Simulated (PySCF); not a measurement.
# Ac(OCH3)3: how settings move a single point

Which settings matter for Ac(OCH3)3? Each run alters one on purpose. The structure is generated, not taken from experiment.

The runs use PySCF 2.14.0; B3LYP, Ac Stuttgart RSC 1997 with ECP60, O def2-SVP, C def2-SVP, H def2-SVP; scalar-relativistic core potentials, no spin–orbit coupling.

1 further run of the same task is left out (for a known fault of the program).

### 1 Where the work starts

16 atoms, charge 0, spin multiplicity 1.

Bond lengths: Ac1–O2 2.263 Å, Ac1–O7 2.263 Å, Ac1–O12 2.263 Å, O2–C3 1.391 Å, C3–H4 1.110 Å, C3–H5 1.110 Å, C3–H6 1.110 Å, O7–C8 1.391 Å, C8–H9 1.110 Å, C8–H10 1.110 Å, C8–H11 1.110 Å, O12–C13 1.391 Å, C13–H14 1.110 Å, C13–H15 1.110 Å, C13–H16 1.110 Å. Angles: O2–Ac1–O7 120.0°, O2–Ac1–O12 120.0°, O7–Ac1–O12 120.0°, Ac1–O2–C3 179.8°, O2–C3–H4 112.0°, O2–C3–H5 112.1°, O2–C3–H6 112.2°, H4–C3–H5 106.6°, H4–C3–H6 106.7°, H5–C3–H6 106.8°, Ac1–O7–C8 179.8°, O7–C8–H9 112.0°, O7–C8–H10 112.1°, O7–C8–H11 112.2°, H9–C8–H10 106.6°, H9–C8–H11 106.7°, H10–C8–H11 106.8°, Ac1–O12–C13 179.8° and more.

Geometry (Å):

```xyz
16

Ac    0.00000    0.00000   -0.00667
O     2.26260    0.00258   -0.00034
C     3.65338   -0.00060    0.00616
H     4.07418    0.29475   -0.97718
H     4.06890    0.70631    0.75389
H     4.06952   -1.00158    0.24402
O    -1.13353    1.95818   -0.00034
C    -1.82617    3.16422    0.00616
H    -2.29235    3.38097   -0.97718
H    -2.64613    3.17061    0.75389
H    -1.16737    4.02510    0.24402
O    -1.12907   -1.96076   -0.00034
C    -1.82721   -3.16362    0.00616
H    -1.78183   -3.67572   -0.97718
H    -1.42277   -3.87693    0.75389
H    -2.90215   -3.02352    0.24402
```

Formal oxidation states: Ac +3. An earlier session relaxed this geometry at B3LYP, Ac Stuttgart RSC 1997 with ECP60, O def2-SVP, C def2-SVP, H def2-SVP (singlet, point group C3).

The sound run used a (50, 194) grid (finer on f atoms), a threshold of 1e-8 and at most 55 cycles, and ended at -721.013939 Eh.

### 2 Try 1

run.py (the lines that set the calculation) reads:

```python
mol = gto.M(atom='''
Ac     0.00000     0.00000    -0.00667
O      2.26260     0.00258    -0.00034
C      3.65338    -0.00060     0.00616
H      4.07418     0.29475    -0.97718
H      4.06890     0.70631     0.75389
H      4.06952    -1.00158     0.24402
O     -1.13353     1.95818    -0.00034
C     -1.82617     3.16422     0.00616
H     -2.29235     3.38097    -0.97718
H     -2.64613     3.17061     0.75389
H     -1.16737     4.02510     0.24402
O     -1.12907    -1.96076    -0.00034
C     -1.82721    -3.16362     0.00616
H     -1.78183    -3.67572    -0.97718
H     -1.42277    -3.87693     0.75389
H     -2.90215    -3.02352     0.24402''',
    basis={'Ac': 'Stuttgart RSC 1997', 'O': 'def2-SVP', 'C': 'def2-SVP', 'H': 'def2-SVP'},
    ecp={'Ac': 'Stuttgart RSC 1997'},
    charge=0, spin=0)
mf = dft.RKS(mol, xc='B3LYP')
mf.grids.atom_grid = (50, 194)  # f atoms: unpruned, at least (60, 302)
mf = mf.density_fit()  # fitting sets: Ac AutoAux, O def2-universal-JKFIT, C def2-universal-JKFIT, H def2-universal-JKFIT
mf.conv_tol = 1e-08; mf.max_cycle = 55
mf.kernel(dm0)  # dm0: smeared density
```

Command:

```bash
> OMP_NUM_THREADS=4 python run.py
```

What it wrote:

```text
init E= -720.938195593773
  HOMO = -0.262772850602781  LUMO = -0.081766529060161  gap/eV = 4.92543
cycle= 1 E= -721.01144970982  delta_E= -0.0733  |g|= 0.103  |ddm|= 0.191
  HOMO = -0.223936266707961  LUMO = -0.0637167883542453  gap/eV = 4.35979
cycle= 2 E= -721.00437339249  delta_E= 0.00708  |g|= 0.219  |ddm|= 0.268
  HOMO = -0.238855232761139  LUMO = -0.0635305613835335  gap/eV = 4.77083
cycle= 3 E= -721.013916174555  delta_E= -0.00954  |g|= 0.00942  |ddm|= 0.155
  HOMO = -0.240187107853382  LUMO = -0.0642194944983032  gap/eV = 4.78832
cycle= 4 E= -721.013936265889  delta_E= -2.01e-05  |g|= 0.00351  |ddm|= 0.0241
  HOMO = -0.240439420769151  LUMO = -0.0643027198928081  gap/eV = 4.79292
cycle= 5 E= -721.0139384969  delta_E= -2.23e-06  |g|= 0.000945  |ddm|= 0.00412
  HOMO = -0.240470906271551  LUMO = -0.0642607669158686  gap/eV = 4.79492
cycle= 6 E= -721.013938710249  delta_E= -2.13e-07  |g|= 0.000106  |ddm|= 0.00209
  HOMO = -0.240480981932992  LUMO = -0.0642685564174812  gap/eV = 4.79498
cycle= 7 E= -721.013938712027  delta_E= -1.78e-09  |g|= 1.44e-05  |ddm|= 0.000554
  HOMO = -0.24048241106866  LUMO = -0.0642697564430286  gap/eV = 4.79499
Extra cycle  E= -721.013938712022  delta_E= 5e-12  |g|= 1.53e-05  |ddm|= 0.000126
converged SCF energy = -721.013938712022
```

Wall time 16 s (4 threads of Intel Xeon 6975P-C (Granite Rapids), shared host).

Changed: the starting guess (smeared density). It converges in 7 cycles, at the sound run's energy within 0.001 eV, with a largest force component of 0.01 eV/Å. The result survives the change.

### 3 Try 2

run.py (the lines that set the calculation): that of step 2 with these lines changed.

```diff
@@ -21,5 +21,5 @@
 mf = dft.RKS(mol, xc='B3LYP')
-mf.grids.atom_grid = (50, 194)  # f atoms: unpruned, at least (60, 302)
+mf.grids.atom_grid = (99, 590)  # f atoms: unpruned, at least (60, 302)
 mf = mf.density_fit()  # fitting sets: Ac AutoAux, O def2-universal-JKFIT, C def2-universal-JKFIT, H def2-universal-JKFIT
 mf.conv_tol = 1e-08; mf.max_cycle = 55
-mf.kernel(dm0)  # dm0: smeared density
+mf.kernel(dm0)  # dm0: free metal ions and neutral atoms
```

Command:

```bash
> OMP_NUM_THREADS=4 python run.py
```

What it wrote:

```text
init E= -724.738477793866
  HOMO = -0.309583068824036  LUMO = -0.139911377474597  gap/eV = 4.61700
cycle= 1 E= -720.836408043874  delta_E=  3.9  |g|= 0.935  |ddm|= 4.15
  HOMO = -0.124244638867909  LUMO = -0.0391118998436468  gap/eV = 2.31658
cycle= 2 E= -720.421099425789  delta_E= 0.415  |g|= 1.74  |ddm|= 2.46
  HOMO = -0.246119155137326  LUMO = -0.0550336913004514  gap/eV = 5.19970
cycle= 3 E= -721.003890417746  delta_E= -0.583  |g|= 0.211  |ddm|= 1.44
  HOMO = -0.236767726542028  LUMO = -0.0654552567526565  gap/eV = 4.66165
cycle= 4 E= -721.012761408252  delta_E= -0.00887  |g|= 0.0683  |ddm|= 0.315
  HOMO = -0.241113080481222  LUMO = -0.0647943671916167  gap/eV = 4.79788
cycle= 5 E= -721.013894463777  delta_E= -0.00113  |g|= 0.0087  |ddm|= 0.089
  HOMO = -0.240343141992771  LUMO = -0.0641093748332366  gap/eV = 4.79557
cycle= 6 E= -721.013913196483  delta_E= -1.87e-05  |g|= 0.00166  |ddm|= 0.0144
  HOMO = -0.240486072256804  LUMO = -0.064270373816516  gap/eV = 4.79507
cycle= 7 E= -721.013913717696  delta_E= -5.21e-07  |g|= 0.000173  |ddm|= 0.00715
  HOMO = -0.240489436028952  LUMO = -0.06428224857736  gap/eV = 4.79484
cycle= 8 E= -721.013913721524  delta_E= -3.83e-09  |g|= 3.5e-05  |ddm|= 0.00177
  HOMO = -0.24048609267087  LUMO = -0.0642722434862577  gap/eV = 4.79502
Extra cycle  E= -721.013913721522  delta_E= 1.59e-12  |g|= 4.22e-05  |ddm|= 0.0002
converged SCF energy = -721.013913721522
```

Run time: 35 s. Hardware: 4 threads of Intel Xeon 6975P-C (Granite Rapids), shared host.

Changed: the integration grid, to (99, 590). It converges in 8 cycles, +0.001 eV from the sound run, with a largest force component of 0.01 eV/Å. The result survives the change.

### 4 Side by side

| run | changed | ending | energy change (eV) | cycles | time | usable |
| --- | --- | --- | --- | --- | --- | --- |
| 1 | the starting guess | converged | 0.000 | 7 | 16 s | yes |
| 2 | the integration grid | converged | +0.001 | 8 | 35 s | yes |

2 of 2 altered runs give a usable result. 
